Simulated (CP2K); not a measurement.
# MNDO run of C2Cl3F3 (1,1,2-trichlorotrifluoroethane)

Aim: the energy difference between two shapes of C2Cl3F3 (1,1,2-trichlorotrifluoroethane) at MNDO, from 2 runs. 

The calculation is run with CP2K 2026.2.

## (1) Starting point

The species is C2Cl3F3 (8 atoms), meant as a singlet with charge 0. SMILES: `FC(F)(Cl)C(F)(Cl)Cl`. The shape is that of a GFN2-xTB optimisation. This is one conformer, not always the lowest.

Bond lengths: F1–C2 1.336 Å, C2–F3 1.337 Å, C2–Cl4 1.775 Å, C2–C5 1.545 Å, C5–F6 1.344 Å, C5–Cl7 1.773 Å, C5–Cl8 1.769 Å. Some angles: F1–C2–F3 106.8°, F1–C2–Cl4 109.6°, F1–C2–C5 110.2°, F3–C2–Cl4 109.4°, F3–C2–C5 110.4°, Cl4–C2–C5 110.5°, C2–C5–F6 109.2°, C2–C5–Cl7 109.6°, C2–C5–Cl8 109.3°, F6–C5–Cl7 108.8°.

## (2) Energy and forces at MNDO

Contents of qs.inp:

```
&GLOBAL
  PROJECT qs
  RUN_TYPE ENERGY_FORCE
  PRINT_LEVEL MEDIUM
&END

&FORCE_EVAL
  METHOD QUICKSTEP
  &DFT
    &QS
      METHOD MNDO
      EPS_DEFAULT 1.0E-10
      &SE
        &COULOMB
          CUTOFF [angstrom] 50
          RC_RANGE [angstrom] 0
        &END
        &EXCHANGE
          CUTOFF [angstrom] 50
          RC_RANGE [angstrom] 0
        &END
      &END
    &END
    &POISSON
      PERIODIC NONE
      POISSON_SOLVER ANALYTIC
    &END
    &SCF
      SCF_GUESS ATOMIC
      EPS_SCF 1.0E-07
      MAX_SCF 80
      ADDED_MOS 2
      &DIAGONALIZATION
        ALGORITHM STANDARD
      &END
      &MIXING
        METHOD DIRECT_P_MIXING
        ALPHA 0.4
      &END
    &END
    &PRINT
      &MOMENTS
        PERIODIC F
        REFERENCE COM
        MAX_MOMENT 1
      &END
      &MO ON
        ENERGIES T
        OCCUPATION_NUMBERS T
        NDIGITS 6
        &EACH
          QS_SCF 0
        &END
        ADD_LAST NUMERIC
      &END
      &HIRSHFELD OFF
      &END
    &END
  &END
  &SUBSYS
    &CELL
      ABC 14.8 15.1 15.7
      PERIODIC NONE
    &END
    &COORD
      UNIT bohr
      F     -2.1334441    -1.8246062     1.7528911
      C     -0.6506138     0.1729099     1.3179517
      F      0.9810702     0.3028286     3.2433181
      Cl    -2.5115027     2.9620512     1.2479751
      C      0.7776034    -0.1648975    -1.2069303
      F      2.2469977     1.8669171    -1.6131836
      Cl     2.7229253    -2.8883141    -1.0400675
      Cl    -1.4330171    -0.4268891    -3.7019546
    &END
    &TOPOLOGY
      &CENTER_COORDINATES
      &END
    &END
  &END
  &PRINT
    &FORCES ON
    &END
  &END
&END
```

Run with:

```console
$ OMP_NUM_THREADS=1 cp2k.psmp -i qs.inp > qs.out 2>&1
```

The program printed:

```text
CP2K| version string:                                       CP2K version 2026.2
[...]
 GLOBAL| Method name                                                        CP2K
[...]
 GLOBAL| Run type                                                   ENERGY_FORCE
[...]
                             - Atoms:                                          8
[...]
                             - Spherical basis functions:                     32
[...]
 Number of electrons:                                                         50
[...]
     1 P_Mix/Diag. 0.40E+00    0.0     0.58916991       -94.7662225757 -9.48E+01
[...]
    18 DIIS/Diag.  0.16E-07    0.0     0.00000009      -101.3404376311 -1.99E-13
  *** SCF run converged in    18 steps ***
  Core-core repulsion energy [eV]:                           5823.60995898716919
  Core Hamiltonian energy [eV]:                             -4624.46050300082243
  Two-electron integral energy [eV]:                        -7913.52600911515037
  Electronic energy [eV]:                                   -8581.22350755839943
  Total energy [eV]:                                        -2757.61354857122933
  Atomic reference energy [eV]:                              2751.45535781211493
  Heat of formation [kcal/mol]:                              -142.01126381003979
[...]
 SE_DIPOLE| Moment [Debye]          0.25630936       0.10472581       0.55050636
 SE_DIPOLE| Derivative [a.u.]       0.00000000       0.00000000       0.00000000
 ENERGY| Total FORCE_EVAL ( QS ) energy [hartree]           -101.340437631098666
 FORCES| Atomic forces [hartree/bohr]
 FORCES|   Atom     x               y               z               |f|
 FORCES|      1 -1.65051934E-02 -1.68570280E-02  1.28662240E-02   2.68723003E-02
 FORCES|      2 -8.37355737E-03 -1.71071256E-02  3.24877712E-02   3.76593347E-02
 FORCES|      3  1.05064126E-02  2.42885566E-03  2.26108235E-02   2.50506165E-02
 FORCES|      4 -2.50630074E-02  3.54881195E-02  1.52357834E-03   4.34727761E-02
 FORCES|      5  3.29880591E-02  2.98620894E-02 -3.04488084E-02   5.39174031E-02
 FORCES|      6  5.90471423E-03 -2.33417562E-04 -5.31650413E-03   7.94892131E-03
 FORCES|      7  1.56524389E-02 -2.56815068E-02 -7.05635203E-03   3.08922440E-02
 FORCES|      8 -1.51098666E-02 -7.89998664E-03 -2.66667325E-02   3.16517374E-02
 FORCES| Sum    -2.55351296E-15  1.11022302E-15 -1.88737914E-15
 FORCES| Total atomic force                                       3.36381088E-15
[...]
```

Wall time 1.1 s (1 thread of Intel Xeon Platinum 8488C (Sapphire Rapids), shared host); peak memory 0.18 GiB.

## (3) The distorted shape, same level

Contents of calc.inp:

```
&GLOBAL
  PROJECT calc
  RUN_TYPE ENERGY_FORCE
  PRINT_LEVEL MEDIUM
&END
&FORCE_EVAL
  METHOD QUICKSTEP
  &DFT
    &QS
      METHOD MNDO
      EPS_DEFAULT 1.0E-10
      &SE
        &COULOMB
          CUTOFF [angstrom] 50
          RC_RANGE [angstrom] 0
        &END
        &EXCHANGE
          CUTOFF [angstrom] 50
          RC_RANGE [angstrom] 0
        &END
      &END
    &END
    &POISSON
      PERIODIC NONE
      POISSON_SOLVER ANALYTIC
    &END
    &SCF
      SCF_GUESS ATOMIC
      EPS_SCF 1.0E-07
      MAX_SCF 80
      ADDED_MOS 2
      &DIAGONALIZATION
        ALGORITHM STANDARD
      &END
      &MIXING
        METHOD DIRECT_P_MIXING
        ALPHA 0.4
      &END
    &END
    &PRINT
      &MOMENTS
        PERIODIC F
        REFERENCE COM
        MAX_MOMENT 1
      &END
      &MO ON
        ENERGIES T
        OCCUPATION_NUMBERS T
        NDIGITS 6
        &EACH
          QS_SCF 0
        &END
        ADD_LAST NUMERIC
      &END
      &HIRSHFELD OFF
      &END
    &END
  &END
  &SUBSYS
    &CELL
      ABC 14.7 15.1 15.7
      PERIODIC NONE
    &END
    &COORD
      UNIT bohr
      F     -2.1601214    -1.6758583     1.7686117
      C     -0.6785704     0.1992036     1.4834785
      F      0.8064633     0.2498426     3.2613196
      Cl    -2.4108332     2.8638044     1.3162226
      C      0.7982317    -0.2074050    -1.0588551
      F      2.4234112     1.9941146    -1.5102238
      Cl     2.6376136    -2.9698596    -1.0892948
      Cl    -1.5520604    -0.4053916    -3.8060256
    &END
    &TOPOLOGY
      &CENTER_COORDINATES
      &END
    &END
  &END
  &PRINT
    &FORCES ON
    &END
  &END
&END
```

Run with:

```console
$ OMP_NUM_THREADS=1 cp2k.psmp -i calc.inp > calc.out 2>&1
```

The program printed:

```text
CP2K| version string:                                       CP2K version 2026.2
[...]
 GLOBAL| Method name                                                        CP2K
[...]
 GLOBAL| Run type                                                   ENERGY_FORCE
[...]
                             - Atoms:                                          8
[...]
                             - Spherical basis functions:                     32
[...]
 Number of electrons:                                                         50
[...]
     1 P_Mix/Diag. 0.40E+00    0.0     0.62650262       -94.6448000547 -9.46E+01
[...]
    22 DIIS/Diag.  0.35E-07    0.0     0.00000006      -101.2703370587  5.68E-14
  *** SCF run converged in    22 steps ***
  Core-core repulsion energy [eV]:                           5822.99440360691551
  Core Hamiltonian energy [eV]:                             -4626.90713491759561
  Two-electron integral energy [eV]:                        -7903.58656735098793
  Electronic energy [eV]:                                   -8578.70041859309094
  Total energy [eV]:                                        -2755.70601498617498
  Atomic reference energy [eV]:                              2751.45535781211493
  Heat of formation [kcal/mol]:                               -98.02249084571855
[...]
 SE_DIPOLE| Moment [Debye]          0.08119049       0.45240378      -0.57978075
 SE_DIPOLE| Derivative [a.u.]       0.00000000       0.00000000       0.00000000
 ENERGY| Total FORCE_EVAL ( QS ) energy [hartree]           -101.270337058665149
 FORCES| Atomic forces [hartree/bohr]
 FORCES|   Atom     x               y               z               |f|
 FORCES|      1 -1.03367928E-01 -1.32060657E-01  2.49969977E-02   1.69557647E-01
 FORCES|      2 -2.62022368E-02  5.85691065E-03 -1.56654816E-01   1.58938956E-01
 FORCES|      3  1.67702757E-01  8.81107527E-03  2.01313978E-01   2.62162483E-01
 FORCES|      4 -7.38650559E-02  1.20894485E-01 -9.25624091E-03   1.41976058E-01
 FORCES|      5  5.52667762E-02  1.05131300E-01 -1.01509038E-01   1.56240493E-01
 FORCES|      6 -6.81940655E-02 -9.76896823E-02  1.31205641E-02   1.19857640E-01
 FORCES|      7  1.22579340E-02 -1.46407260E-02 -5.65915979E-03   1.99156696E-02
 FORCES|      8  3.64018190E-02  3.69729410E-03  3.36477140E-02   4.97084607E-02
 FORCES| Sum     2.88657986E-15  5.55111512E-16 -7.77156117E-16
 FORCES| Total atomic force                                       3.04047097E-15
[...]
```

Run time: 1 s. Hardware: 1 thread of Intel Xeon Platinum 8488C (Sapphire Rapids), shared host; peak memory 0.18 GiB.

## (4) What came out

Level: MNDO.

| quantity | value |
| --- | --- |
| first shape: total energy | -101.34044 Eh |
| first shape: dipole moment | 0.62 D |
| first shape: HOMO energy | -13.51 eV |
| first shape: LUMO energy | -1.63 eV |
| first shape: HOMO–LUMO gap | 11.88 eV |
| first shape: heat of formation at this unrelaxed shape | -142.0 kcal/mol |
| first shape: largest force on an atom | 2.773 eV/Å |
| distorted shape: total energy | -101.27034 Eh |
| distorted shape: dipole moment | 0.74 D |
| distorted shape: HOMO energy | -13.32 eV |
| distorted shape: LUMO energy | -1.73 eV |
| distorted shape: HOMO–LUMO gap | 11.59 eV |
| distorted shape: heat of formation at this unrelaxed shape | -98.0 kcal/mol |
| distorted shape: largest force on an atom | 13.481 eV/Å |
| energy change with the atoms displaced | 1.908 eV |

In words: With the atoms displaced the energy rises by 1.91 eV (44 kcal/mol). The first shape isn't relaxed at this level, so the change isn't measured from a minimum. The largest force (first shape) is 2.77 eV/Å: the shape isn't a stationary point for this species at this level. Mulliken charges (distorted shape) run from -0.20 on F6 to +0.51 on C2.
